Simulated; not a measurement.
# KAl3O: one candidate of a structure search

The task: take a trial cell of KAl3O to zero force and stress.

Computed with an electronic-structure code (DFT PBE, scalar-relativistic, plane waves, PAW, unless a step's input says otherwise).

### 1 The structure to begin with

It takes space group Cmmm (No. 65, orthorhombic). The conventional cell has a = 5.881 Å, b = 6.449 Å, c = 5.265 Å, α = 90.00°, β = 90.00°, γ = 90.00°. K (site symmetry mmm) is surrounded by 4 Al at 2.94 to 3.22 Å. Around Al (site symmetry 2/m) lie 2 O at 2.18 Å. Around Al (site symmetry mmm) lie 2 O at 2.63 Å and 2 K at 2.94 Å. O (site symmetry mmm) is surrounded by 6 Al at 2.18 to 2.63 Å.

As a file:

```
CELL_PARAMETERS angstrom
2.94071 -3.22442 0.00000
2.94071 3.22442 0.00000
0.00000 0.00000 5.26469
ATOMIC_POSITIONS crystal
K 0.00000 0.00000 0.00000
Al 0.00000 0.50000 0.50000
Al 0.50000 0.00000 0.50000
Al 0.50000 0.50000 0.00000
O 0.50000 0.50000 0.50000
```

A structure generator made this guess: random cell by space group and Wyckoff sites (Cmmm, No. 65). The dimensions are guesses.

### 2 Probe: one point on a coarse mesh

Input file input.yaml:

```yaml
crystal:
  lattice:
    - [2.94071044, -3.22441793, 0.0]
    - [2.94071044, 3.22441793, 0.0]
    - [0.0, 0.0, 5.26469163]
  atoms:
    - { symbol: K, position: [0.0, 0.0, 0.0] }
    - { symbol: Al, position: [0.0, 0.5, 0.5] }
    - { symbol: Al, position: [0.5, 0.0, 0.5] }
    - { symbol: Al, position: [0.5, 0.5, 0.0] }
    - { symbol: O, position: [0.5, 0.5, 0.5] }
basis:
  ecutwfc: 420
kpoints:
  mp_grid: { grid: [4, 4, 4] }
hamiltonian:
  xc: pbe
scf:
  occupations: { method: gaussian, width: 0.1 }
  lower_state_search: "off"
output:
  forces: true
  stress: true
  eigenvalues: true
```

On the command line:

```console
> dft run input.yaml --threads 1 --pin off --max-ram 2560MiB --backend cpu --events-out ev --progress --plain --runs-dir out
```

Standard output, shortened:

```text
Warning: RAYON_NUM_THREADS=1 ignored (pool sized by the plan → 1); use --threads N
[...]
Pseudopotentials: kind: paw
Pseudopotential: K, paw, valence charge 9, recommended cutoff 420 eV (normal), K.paw
Pseudopotential: Al, paw, valence charge 3, recommended cutoff 420 eV (normal), Al.paw
Pseudopotential: O, paw, valence charge 6, recommended cutoff 420 eV (normal), O.paw
Functional definition: PBE
[...]
Crystal: 5 atoms, lattice volume = 99.840 Å³
Basis set: ecut = 420 eV, 1951 PW (Γ), exchange–correlation on 60×60×72 points (8 copies of the dense FFT grid, shifted against one another)
Bands: 17, of which v1, the nominal top of the filled ones, is band 12 counted from 1 (11 counted from 0)
Symmetry: 8 space group operations
Space group: Cmmm (ITA 65), of the structure as read, at distance tolerance 4.6e-5 Å
k-points: 21 of 64
[...]
SCF iter   1: F=—  HF=-3714.881552 eV  |F-HF|=—  |Δ(HF+E_count)|=         —  Δρ=6.25e-3  dr2=8.80e-2  ethr=1.77e-3  ⟨swp⟩=7.2  Hψ=2243  notcnv=0
[...]
SCF iter   7: F=-3714.862101 eV  HF=-3714.862101 eV  |F-HF|=8.59e-9  |Δ(HF+E_count)|=   5.82e-8  Δρ=3.73e-6  dr2=2.30e-8  ethr=4.17e-10  ⟨swp⟩=6.9  Hψ=1706  notcnv=0
[...]
SCF converged after 7 iterations
Free energy (F): -3714.862101 eV
[...]
E sigma→0 (E₀):  -3714.854722 eV
Entropy (-TS):   -0.014757 eV (-2.951 meV/atom)
Fermi energy:    5.891986 eV
[...]
--- Forces (eV/Å), atoms counted from 1 ---
  atom   1  K      0.00000000     0.00000000     0.00000000
  atom   2  Al     0.00000000     0.00000000     0.00000000
  atom   3  Al     0.00000000     0.00000000     0.00000000
  atom   4  Al    -0.00000000     0.00000000     0.00000000
  atom   5  O     -0.00000000     0.00000000     0.00000000
[...]
--- Stress (GPa, compression-positive) ---
        2.903823       0.000000       0.000000
        0.000000       2.521812       0.000000
        0.000000       0.000000      -0.073692
  P = ⅓ Tr σ = 1.7840 GPa (17.840 kbar)
--- Band table (eV; the first three rows and the last of 21) ---
  k-point 0: bands = ["-24.1247", "-13.1166", "-7.8279", "-7.7648", "-7.6603", "-0.4005", "0.1096", "0.3456", "0.6897", "2.9131", "4.8501", "6.7328", "7.5650", "8.3462", "9.3926", "9.7747", "9.9779"]
[...]
```

Wall time 4.8 s (1 thread of Intel Xeon at 2.50GHz (Skylake/Cascade Lake), shared host); peak memory 0.36 GiB.

From the probe: pressure 1.8 GPa, largest force 0.00 eV/Å, gap on this mesh none (metal). A cheap, loose relaxation comes first.

### 3 Spin check on a coarse mesh

Changes to input.yaml since step 2:

```diff
@@ -10,3 +10,3 @@
     - { symbol: Al, position: [0.5, 0.5, 0.0] }
-    - { symbol: O, position: [0.5, 0.5, 0.5] }
+    - { symbol: O, position: [0.5, 0.5, 0.5], spin: 1.0 }
 basis:
@@ -24 +24,4 @@
   eigenvalues: true
+  populations: true
+magnetization:
+  spin_polarized: true
```

On the command line:

```console
> dft run input.yaml --threads 1 --pin off --max-ram 2560MiB --backend cpu --events-out ev --progress --plain --runs-dir out
```

Standard output, shortened:

```text
[...]
SCF converged after 15 iterations
Magnetization: -0.0000 μB (12.0000 up, 12.0000 down)
Absolute magnetization: 0.0000 μB (∫|ρ↑−ρ↓|, with the PAW one-centre terms)
Spin contamination: 0.0000 ħ² per cell (⟨S²⟩ above its minimum at these occupations)
Per-site moments (μB) at R_I (Å): [(-1.5745030084005628e-6, 1.2130430565), (-1.5559063387117649e-6, 0.9000786126578836), (-1.5559063388607457e-6, 0.9000786126578836), (-2.0813361419539556e-6, 1.0858426486875001), (-1.2068285385279268e-6, 0.9000786126578836)]
Free energy (F): -3714.862101 eV
[...]
E sigma→0 (E₀):  -3714.854723 eV
Entropy (-TS):   -0.014756 eV (-2.951 meV/atom)
Fermi energy:    5.891970 eV
[...]
--- Forces (eV/Å), atoms counted from 1 ---
  atom   1  K     -0.00000000     0.00000000     0.00000000
  atom   2  Al    -0.00000000     0.00000000     0.00000000
  atom   3  Al     0.00000000     0.00000000     0.00000000
  atom   4  Al     0.00000000     0.00000000     0.00000000
  atom   5  O      0.00000000     0.00000000     0.00000000
[...]
--- Stress (GPa, compression-positive) ---
        2.903844       0.000000       0.000000
        0.000000       2.521897       0.000000
        0.000000       0.000000      -0.073721
  P = ⅓ Tr σ = 1.7840 GPa (17.840 kbar)
--- Band table (eV; the first three rows and the last of 42) ---
  k-point 0 ↑: bands = ["-24.1246", "-13.1166", "-7.8278", "-7.7647", "-7.6602", "-0.4005", "0.1096", "0.3455", "0.6897", "2.9131", "4.8501", "6.7328", "7.5650", "8.3462", "9.3926", "9.7747", "9.9779", "10.1387"]
[...]
--- Löwdin populations: 5 sites ---
  site symbol       q [e]    m [muB]
     0      K      8.2788    -0.0000
     1     Al      2.7709    -0.0000
     2     Al      2.7709    -0.0000
     3     Al      3.1765    -0.0000
     4      O      6.7431    -0.0000
  spilling = 0.010818 (of n_electrons = 24.000000)
```

It took 17 s on 1 thread of Intel Xeon at 2.50GHz (Skylake/Cascade Lake), shared host; peak memory 0.4 GiB.

Site by site:

| atom | Löwdin electrons |
| --- | --- |
| K1 | 8.28 |
| Al2 | 2.77 |
| Al3 | 2.77 |
| Al4 | 3.18 |
| O5 | 6.74 |

The Löwdin counts miss 0.26 of the 24 electrons, which the atomic orbitals do not span, so they are no charges.

The same cell is solved with trial moments on O. The largest site moment that stays is 0.00 μB and the cell's total 0.00 μB. The workflow keeps spin only above 0.25 μB on a site, so the next run goes without spin.

### 4 A loose first relaxation

Changes to input.yaml since step 3:

```diff
@@ -10,3 +10,3 @@
     - { symbol: Al, position: [0.5, 0.5, 0.0] }
-    - { symbol: O, position: [0.5, 0.5, 0.5], spin: 1.0 }
+    - { symbol: O, position: [0.5, 0.5, 0.5] }
 basis:
@@ -24,4 +24,6 @@
   eigenvalues: true
-  populations: true
-magnetization:
-  spin_polarized: true
+relax:
+  adjacent_minimum: "off"
+  f_tol: 0.04
+  max_steps: 70
+  cell: { stress_tol: 0.4 }
```

On the command line:

```console
> dft run input.yaml --threads 1 --pin off --max-ram 2560MiB --backend cpu --events-out ev --progress --plain --runs-dir out
```

Standard output:

```text
Warning: RAYON_NUM_THREADS=1 ignored (pool sized by the plan → 1); use --threads N
Engine: dft, x86_64-unknown-linux-gnu
[... 5 set-up lines as earlier in the session ...]
  parameter kappa = 0.804
  parameter beta = 0.06672455060314922
  exchange = pbe_x(kappa = kappa, mu = beta*pi^2/3)
  correlation = pbe_c(beta = beta)
Crystal: 5 atoms, lattice volume = 99.840 Å³
Basis set: ecut = 420 eV, 1951 PW (Γ), exchange–correlation on 60×60×72 points (8 copies of the dense FFT grid, shifted against one another)
Bands: 17, of which v1, the nominal top of the filled ones, is band 12 counted from 1 (11 counted from 0)
[... 2 set-up lines as earlier in the session ...]
k-points: 21 of 64
Non-local potential: K, projectors of the file, l = 0: 3, l = 1: 2, l = 2: 2
Non-local potential: Al, projectors of the file, l = 0: 2, l = 1: 2, l = 2: 1
Non-local potential: O, projectors of the file, l = 0: 2, l = 1: 2, l = 2: 1
PAW form: soft (Blöchl's): semilocal exchange-correlation on the pseudo side does not see the compensation charge
PAW one-centre angular grid: K, 110 points (default); XC on 64 Gauss nodes
PAW one-centre angular grid: Al, 110 points (default); XC on 64 Gauss nodes
PAW one-centre angular grid: O, 110 points (default); XC on 64 Gauss nodes
Initial density: superposition of atomic densities (neutral atoms: chi_scale 0, normalization atom), corrected by the library's trained network
Initial wavefunctions: pseudopotential atomic-orbital guess
Functional: x = pbe(κ = 0.804, μ = 0.2195149727645171), c = pbe(β = 0.06672455060314922)
SCF iter   1: F=—  HF=-3714.881552 eV  |F-HF|=—  |Δ(HF+E_count)|=         —  Δρ=6.25e-3  dr2=8.80e-2  ethr=1.77e-3  ⟨swp⟩=7.2  Hψ=2243  notcnv=0
preconditioner: auto → Kerker (q_TF=auto, 2.151 Å⁻¹)  [metal: Δε(μ)=0.073 eV  Ē_g=8.927 eV  σ=0.100 eV  W_gap=0.35  n_scr=18 (ndim 8)  ℏωp=16.6 eV  f_vac=0.000  D(μ)=2.57/eV (n_scr^D=18)]
SCF iter   2: F=—  HF=-3714.869661 eV  |F-HF|=—  |Δ(HF+E_count)|=   1.19e-2  Δρ=3.40e-3  dr2=3.35e-2  ethr=3.67e-4  ⟨swp⟩=1.0  Hψ=525  notcnv=0
SCF iter   3: F=—  HF=-3714.862172 eV  |F-HF|=—  |Δ(HF+E_count)|=   7.49e-3  Δρ=7.08e-4  dr2=9.68e-4  ethr=1.39e-4  ⟨swp⟩=2.0  Hψ=385  notcnv=0
SCF iter   4: F=—  HF=-3714.861960 eV  |F-HF|=—  |Δ(HF+E_count)|=   2.12e-4  Δρ=2.16e-4  dr2=8.88e-5  ethr=4.03e-6  ⟨swp⟩=2.1  Hψ=438  notcnv=0
SCF iter   5: F=—  HF=-3714.862103 eV  |F-HF|=—  |Δ(HF+E_count)|=   1.43e-4  Δρ=6.04e-5  dr2=7.90e-6  ethr=3.70e-7  ⟨swp⟩=2.3  Hψ=521  notcnv=0  defer=2
SCF iter   6: F=—  HF=-3714.862101 eV  |F-HF|=—  |Δ(HF+E_count)|=   2.33e-6  Δρ=1.48e-5  dr2=3.36e-7  ethr=3.29e-8  ⟨swp⟩=2.0  Hψ=442  notcnv=0  defer=2
SCF iter   7: F=-3714.862101 eV  HF=-3714.862101 eV  |F-HF|=8.59e-9  |Δ(HF+E_count)|=   5.81e-8  Δρ=3.73e-6  dr2=2.30e-8  ethr=4.17e-10  ⟨swp⟩=6.9  Hψ=1706  notcnv=0
SCF 1 converged in 7 iterations: F = -3714.862101 eV  dr2 = 2.30e-8
relax step   1: F+E_penalty+E_count = -3714.86210073 eV  Δ(F+E_penalty+E_count) = +0.000e0 eV  max|allowed force component| = 4.990e-30 eV/Å  Δτ_max = 0.0000 Å  P = +1.784 GPa  Ω = 99.840 Å³  (7 SCF iters, dr2 threshold 1.00e-7 eV, accepted)
Crystal: 5 atoms, lattice volume = 101.979 Å³
Basis set: ecut = 420 eV, 1987 PW (Γ), exchange–correlation on 60×60×72 points (8 copies of the dense FFT grid, shifted against one another)
Initial density: handed on by an earlier stage of this run
Initial wavefunctions: those handed on with the density
iter 1 solved again at ethr=6.23e-5 eV; its pass at ethr=3.10e-3 eV (dr2=1.50e-2 eV) is discarded
SCF iter   1: F=—  HF=-3714.894965 eV  |F-HF|=—  |Δ(HF+E_count)|=         —  Δρ=2.29e-3  dr2=1.56e-2  ethr=6.23e-5  ⟨swp⟩=1.0  Hψ=2256  notcnv=0
preconditioner: auto → Resta (q_TF=auto, 2.144 Å⁻¹)  ε∞=4.4  [insulator: Δε(μ)=0.104 eV  Ē_g=8.866 eV  σ=0.100 eV  W_gap=0.52  n_scr=18 (ndim 8)  ℏωp=16.4 eV  f_vac=0.000  D(μ)=2.71/eV (n_scr^D=18)  ε∞_Penn≈4.4]
SCF iter   2: F=—  HF=-3714.892196 eV  |F-HF|=—  |Δ(HF+E_count)|=   2.77e-3  Δρ=8.61e-4  dr2=2.79e-3  ethr=6.23e-5  ⟨swp⟩=1.2  Hψ=361  notcnv=0
preconditioner: auto → Kerker (q_TF=auto, 2.144 Å⁻¹)  [metal: Δε(μ)=0.099 eV  Ē_g=8.864 eV  σ=0.100 eV  W_gap=0.49  n_scr=18 (ndim 8)  ℏωp=16.4 eV  f_vac=0.000  D(μ)=2.66/eV (n_scr^D=18)]
SCF iter   3: F=—  HF=-3714.891487 eV  |F-HF|=—  |Δ(HF+E_count)|=   7.08e-4  Δρ=4.42e-4  dr2=4.38e-4  ethr=1.16e-5  ⟨swp⟩=1.8  Hψ=410  notcnv=0
SCF iter   4: F=—  HF=-3714.891526 eV  |F-HF|=—  |Δ(HF+E_count)|=   3.93e-5  Δρ=1.28e-4  dr2=4.96e-5  ethr=1.83e-6  ⟨swp⟩=2.1  Hψ=434  notcnv=0
SCF iter   5: F=—  HF=-3714.891514 eV  |F-HF|=—  |Δ(HF+E_count)|=   1.26e-5  Δρ=2.68e-5  dr2=1.73e-6  ethr=2.07e-7  ⟨swp⟩=2.3  Hψ=447  notcnv=0
SCF iter   6: F=-3714.891513 eV  HF=-3714.891513 eV  |F-HF|=2.22e-8  |Δ(HF+E_count)|=   3.38e-7  Δρ=6.95e-6  dr2=6.82e-8  ethr=2.08e-9  ⟨swp⟩=5.3  Hψ=1621  notcnv=0
SCF 2 converged in 6 iterations: F = -3714.891513 eV  dr2 = 6.82e-8
relax step   2: F+E_penalty+E_count = -3714.89151341 eV  Δ(F+E_penalty+E_count) = -2.941e-2 eV  max|allowed force component| = 3.525e-31 eV/Å  Δτ_max = 0.0000 Å  P = +0.684 GPa  Ω = 101.979 Å³  energy of the carried Pulay correction = -1.711e-3 eV  (6 SCF iters, dr2 threshold 5.00e-7 eV, accepted)
Crystal: 5 atoms, lattice volume = 103.039 Å³
Basis set: ecut = 420 eV, 2033 PW (Γ), exchange–correlation on 60×60×72 points (8 copies of the dense FFT grid, shifted against one another)
iter 1 solved again at ethr=3.06e-5 eV; its pass at ethr=3.10e-3 eV (dr2=7.33e-3 eV) is discarded
SCF iter   1: F=—  HF=-3714.910663 eV  |F-HF|=—  |Δ(HF+E_count)|=         —  Δρ=1.73e-3  dr2=8.59e-3  ethr=3.06e-5  ⟨swp⟩=1.0  Hψ=2316  notcnv=0
preconditioner: auto → Kerker (q_TF=auto, 2.140 Å⁻¹)  [metal: Δε(μ)=0.053 eV  Ē_g=8.817 eV  σ=0.100 eV  W_gap=0.29  n_scr=18 (ndim 8)  ℏωp=16.4 eV  f_vac=0.000  D(μ)=2.92/eV (n_scr^D=22)]
SCF iter   2: F=—  HF=-3714.909456 eV  |F-HF|=—  |Δ(HF+E_count)|=   1.21e-3  Δρ=9.00e-4  dr2=2.86e-3  ethr=3.06e-5  ⟨swp⟩=1.0  Hψ=357  notcnv=0
SCF iter   3: F=—  HF=-3714.908727 eV  |F-HF|=—  |Δ(HF+E_count)|=   7.29e-4  Δρ=2.06e-4  dr2=1.31e-4  ethr=1.19e-5  ⟨swp⟩=1.8  Hψ=397  notcnv=0
SCF iter   4: F=—  HF=-3714.908767 eV  |F-HF|=—  |Δ(HF+E_count)|=   3.97e-5  Δρ=6.85e-5  dr2=8.89e-6  ethr=5.48e-7  ⟨swp⟩=2.0  Hψ=423  notcnv=0
SCF iter   5: F=—  HF=-3714.908765 eV  |F-HF|=—  |Δ(HF+E_count)|=   1.74e-6  Δρ=1.69e-5  dr2=7.95e-7  ethr=3.71e-8  ⟨swp⟩=2.5  Hψ=546  notcnv=0
SCF iter   6: F=-3714.908765 eV  HF=-3714.908765 eV  |F-HF|=1.81e-8  |Δ(HF+E_count)|=   2.41e-7  Δρ=3.94e-6  dr2=3.25e-8  ethr=2.08e-9  ⟨swp⟩=5.1  Hψ=1523  notcnv=0
SCF 3 converged in 6 iterations: F = -3714.908765 eV  dr2 = 3.25e-8
relax step   3: F+E_penalty+E_count = -3714.90876503 eV  Δ(F+E_penalty+E_count) = -1.725e-2 eV  max|allowed force component| = 2.367e-31 eV/Å  Δτ_max = 0.0000 Å  P = -0.064 GPa  Ω = 103.039 Å³  energy of the carried Pulay correction = -2.356e-3 eV  (6 SCF iters, dr2 threshold 5.00e-7 eV, accepted)
Initial wavefunctions: pseudopotential atomic-orbital guess (no wavefunctions were taken with the density)
iter 1 solved again at ethr=1.02e-7 eV; its pass at ethr=3.10e-3 eV (dr2=2.46e-5 eV) is discarded
SCF iter   1: F=—  HF=-3714.912599 eV  |F-HF|=—  |Δ(HF+E_count)|=         —  Δρ=2.05e-4  dr2=6.35e-6  ethr=1.02e-7  ⟨swp⟩=2.9  Hψ=3107  notcnv=0
preconditioner: auto → Kerker (q_TF=auto, 2.140 Å⁻¹)  [metal: Δε(μ)=0.048 eV  Ē_g=8.813 eV  σ=0.100 eV  W_gap=0.26  n_scr=18 (ndim 8)  ℏωp=16.4 eV  f_vac=0.000  D(μ)=2.74/eV (n_scr^D=18)]
SCF iter   2: F=—  HF=-3714.912699 eV  |F-HF|=—  |Δ(HF+E_count)|=   1.01e-4  Δρ=9.94e-5  dr2=1.10e-6  ethr=2.64e-8  ⟨swp⟩=2.0  Hψ=563  notcnv=0
SCF iter   3: F=—  HF=-3714.912714 eV  |F-HF|=—  |Δ(HF+E_count)|=   1.45e-5  Δρ=1.45e-5  dr2=3.40e-8  ethr=4.60e-9  ⟨swp⟩=2.0  Hψ=576  notcnv=0
iter 4 did not close the SCF: its close was put off for the readings that it lacked (scf_convergence_deferred on its scf_iter line)
SCF iter   4: F=-3714.912714 eV  HF=-3714.912714 eV  |F-HF|=2.66e-10  |Δ(HF+E_count)|=   2.29e-7  Δρ=1.16e-6  dr2=1.50e-9  ethr=1.42e-10  ⟨swp⟩=2.0  Hψ=578  notcnv=0
iter 5 did not close the SCF: its close was put off for the readings that it lacked (scf_convergence_deferred on its scf_iter line)
SCF iter   5: F=-3714.912714 eV  HF=-3714.912714 eV  |F-HF|=8.59e-11  |Δ(HF+E_count)|=  2.35e-10  Δρ=2.42e-7  dr2=1.44e-10  ethr=6.24e-12  ⟨swp⟩=2.8  Hψ=603  notcnv=0
SCF iter   6: F=-3714.912714 eV  HF=-3714.912714 eV  |F-HF|=5.91e-12  |Δ(HF+E_count)|=  4.50e-11  Δρ=7.01e-8  dr2=1.25e-11  ethr=1.00e-12  ⟨swp⟩=2.0  Hψ=993  notcnv=0
SCF 4 converged in 6 iterations: F = -3714.912714 eV  dr2 = 1.25e-11
relax step   4: F+E_penalty+E_count = -3714.91271380 eV  Δ(F+E_penalty+E_count) = -3.949e-3 eV  max|allowed force component| = 5.088e-30 eV/Å  Δτ_max = 0.0000 Å  P = -0.001 GPa  Ω = 103.039 Å³  stress off target by 3.83e-1 GPa  SCF on the basis re-selected at this cell (its energy is not comparable with the rows above)  (6 SCF iters)
basis re-selected at this cell: Δ(F+E_penalty+E_count) = -3.949e-3 eV, ΔP = +0.063 GPa vs the last step (what re-selecting the basis moved, of the pressure what is left beyond the Pulay correction that the steps carried, after the strain that the cell walked since its last selection, with what the two solves' SCF thresholds leave and, on support functions, any second-order correction that the steps lacked; it is no measure of the basis error at this ecutwfc). This SCF's stress stands 3.83e-1 GPa from its target on what of the cell is left free (relax.cell.stress_tol is 4.00e-1 GPa) and its largest allowed force component is 5.09e-30 eV/Å (relax.f_tol is 4.00e-2 eV/Å): within both
SCF converged after 6 iterations
Free energy (F): -3714.912714 eV
Harris-Foulkes:  -3714.912714 eV  (|F-HF|=5.91e-12)
Internal energy: -3714.899019 eV  (E = F + TS)
E sigma→0 (E₀):  -3714.905866 eV
Entropy (-TS):   -0.013695 eV (-2.739 meV/atom)
Fermi energy:    5.563084 eV
--- Per-component energies (eV) ---
  E_band       = -94.860441
  E_kinetic    = 488.577039
  E_local      = -1069.451353  (includes V_loc(G=0)·N_el)
  E_nonlocal   = 93.739729
  E_hartree    = 403.204239
  E_xc         = -323.585069
  E_vxc        = -339.840810  (∫ρ·V_xc dr)
  E_paw        = -2340.447154  (= ΣΔE_a)
  E_vpaw       = -74.295879  (= ΣTr[D̂ρ^β])
  E_aug_tail   = 0.002330  (compensation charges beyond the density's cutoff)
  E_ewald      = -966.938779
  E_smearing   = -0.013695  (= −TS)
  E_closure    = -0.000000  (closes the sum)
  Σ components = -3714.912714   (vs F -3714.912714, Δ=0.00e0)
--- Forces (eV/Å), atoms counted from 1 ---
  atom   1  K      0.00000000     0.00000000     0.00000000
  atom   2  Al     0.00000000     0.00000000     0.00000000
  atom   3  Al     0.00000000     0.00000000     0.00000000
  atom   4  Al    -0.00000000     0.00000000     0.00000000
  atom   5  O      0.00000000     0.00000000     0.00000000
  max |Σ_I F_I| component: 6.11e-30 eV/Å
--- Stress (GPa, compression-positive) ---
        0.102502       0.000000       0.000000
        0.000000       0.278350       0.000000
        0.000000       0.000000      -0.383315
  P = ⅓ Tr σ = -0.0008 GPa (-0.008 kbar)
--- Band table (eV; the first three rows and the last of 21) ---
  k-point 0: bands = ["-24.4363", "-13.0323", "-8.1049", "-8.0674", "-7.9819", "-0.6235", "0.1905", "0.3931", "0.6380", "2.8265", "4.2423", "6.6141", "7.1546", "7.8111", "9.0039", "9.3313", "9.7204"]
  k-point 1: bands = ["-24.4359", "-13.0284", "-8.1028", "-8.0862", "-7.9800", "-0.7651", "0.2040", "0.3966", "0.6007", "3.3212", "4.5168", "6.7068", "7.1182", "7.5945", "7.7091", "7.9501", "8.6405"]
  k-point 2: bands = ["-24.4356", "-13.0245", "-8.1047", "-8.1007", "-7.9780", "-0.9275", "0.2175", "0.4001", "0.6887", "3.5682", "4.9693", "6.5208", "7.1680", "7.3621", "7.5860", "7.9411", "8.2626"]
  k-point 20: bands = ["-24.4279", "-12.9384", "-8.1869", "-8.0839", "-8.0717", "-1.1429", "-0.6704", "-0.0992", "3.7480", "4.1972", "4.4021", "4.8017", "5.0251", "5.6362", "6.7681", "8.5178", "11.7894"]
--- Relaxed structure (3 steps of the walk, 3 accepted, 1 SCFs on fresh bases) ---
  F+E_penalty+E_count = -3714.91271380 eV   max|allowed force component| = 5.088e-30 eV/Å   (the final SCF, on the basis selected at the relaxed cell)
  cell:  # Å, volume = 103.0390 Å³
    - [3.0329849957079653, -3.296694040410782, 0.0]
    - [3.0329849957079653, 3.296694040410782, 0.0]
    - [0.0, 0.0, 5.15255846160615]
  atoms:
    - { symbol: K, position: [-9.332740368755659e-38, 9.332740368755659e-38, 0.0] }
    - { symbol: Al, position: [2.7755575615628914e-17, 0.5, 0.49999999999999994] }
    - { symbol: Al, position: [0.5, 2.7755575615628914e-17, 0.49999999999999994] }
    - { symbol: Al, position: [0.5, 0.5, 0.0] }
    - { symbol: O, position: [0.5, 0.5, 0.49999999999999994] }
```

Wall time 20 s (1 thread of Intel Xeon at 2.50GHz (Skylake/Cascade Lake), shared host); peak memory 0.38 GiB.

Relaxation path:

```csv
step,energy from step 1 (eV/cell),largest force component (eV/Å),pressure (GPa),volume (Å³)
1,0.0000,0.0000,1.78,99.84
2,-0.0294,0.0000,0.68,101.98
3,-0.0467,0.0000,-0.06,103.04
4,-0.0506,0.0000,0.00,103.04
```

Step 1 is the start. Step 4 repeats the geometry before it on a plane-wave basis chosen anew for that cell, so its energy need not be comparable with the rows above.

Lengths and angles in the start's conventional setting:

|  | before | after | change |
| --- | --- | --- | --- |
| a (Å) | 5.881 | 6.066 | +3.1 % |
| b (Å) | 6.449 | 6.593 | +2.2 % |
| c (Å) | 5.265 | 5.153 | -2.1 % |
| volume (Å³/atom) | 19.97 | 20.61 | +3.2 % |
| shortest distance (Å) | 2.182 | 2.240 | +2.6 % |
| space group (0.01 Å) | Cmmm | Cmmm | same |

Forces and stress were held to the start's 8 operations: a distortion of lower symmetry was not tested.

(Continued in part 2 of 2.)
